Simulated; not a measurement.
# SiGeH₂ (triplet): trial inputs and their diagnosis at a displaced geometry (v1)

2 inputs are run for SiGeH₂ (triplet) as typed; the log has to tell whether the result can be used and what must change.

Program: an electronic-structure code, Gaussian basis. Level of theory: the settings change from run to run. These are calculated values, not measurements.

23 further runs of the same task are left out: 7 that didn't finish, 16 set aside as unsound or not needed.

## Step 1: The system

The geometry is a PBE0/def2-TZVP stationary point (not a proven minimum) with its atoms shifted at random (size 0.040 Å). No spin-orbit coupling is included. 

4 atoms, charge 0, spin multiplicity 3.

Atoms are counted from 1 here; the program's logs count them from 0.

Bond lengths: Si1–Ge2 2.340 Å, Ge2–H3 1.625 Å, Ge2–H4 1.563 Å. Angles: Si1–Ge2–H3 126.9°, Si1–Ge2–H4 128.0°, H3–Ge2–H4 105.1°.

## Step 2: Try 1

in.yaml

```yaml
crystal:
  periodic: [false, false, false]
  atoms:
    - {symbol: Si, position_ang: [0.000673, 0.011182, 1.719025]}
    - {symbol: Ge, position_ang: [-0.000161, -0.004960, -0.620536]}
    - {symbol: H, position_ang: [0.047803, 1.287355, -1.604252]}
    - {symbol: H, position_ang: [-0.054973, -1.241469, -1.574450]}
basis:
  gaussian: {orbitals: cc-pVDZ}
magnetization: {spin_polarized: false, initial_magnetization: 2}
correlation: {method: fic_mrcisd_q, electrons: outside_noble_gas}
```

Started as:

```
$ dft run in.yaml --threads 1 --pin off --events-out ev --progress --plain --max-ram 2393MiB
```

What it wrote:

```text
Error: this correlation method needs an active space: name one as the reference
```

It took 0.03 s on 1 thread of Arm Neoverse V1, shared host.

**Diagnosis.** The run was refused. This method needs an active space and has none. Fix: add an active_space block.

## Step 3: Try 2

in.yaml

```yaml
crystal:
  periodic: [false, false, false]
  atoms:
    - {symbol: Si, position_ang: [0.000673, 0.011182, 1.719025]}
    - {symbol: Ge, position_ang: [-0.000161, -0.004960, -0.620536]}
    - {symbol: H, position_ang: [0.047803, 1.287355, -1.604252]}
    - {symbol: H, position_ang: [-0.054973, -1.241469, -1.574450]}
basis:
  gaussian: {orbitals: cc-pVDZ}
correlation: {method: fic_mrcisd_q, electrons: outside_noble_gas, active_space: {window: {electrons: 4, orbitals: 4}}}
scf: {omitted_lower_state_checks: [cluster_reference]}
magnetization: {spin_polarized: true, initial_magnetization: 2}
```

Launched as before.

What it wrote:

```text
Error: invalid value for `correlation.active_space`: it starts from restricted Hartree–Fock orbitals; set hamiltonian.xc: hf without magnetization.spin_polarized
```

Run time: 0.03 s. Hardware: 1 thread of Arm Neoverse V1, shared host.

What is wrong: The run was refused. An active space is asked on unrestricted orbitals. To mend it, drop spin_polarized: true.

## Step 4: How the runs ended

```csv
try,level,ended,cause,time
1,'fic_mrcisd_q'/cc-pVDZ,refused,this method needs an active space and has none,0.03 s
2,"MRCISD+Q(4,4)/cc-pVDZ",refused,an active space is asked on unrestricted orbitals,0.03 s
```

2 refused.
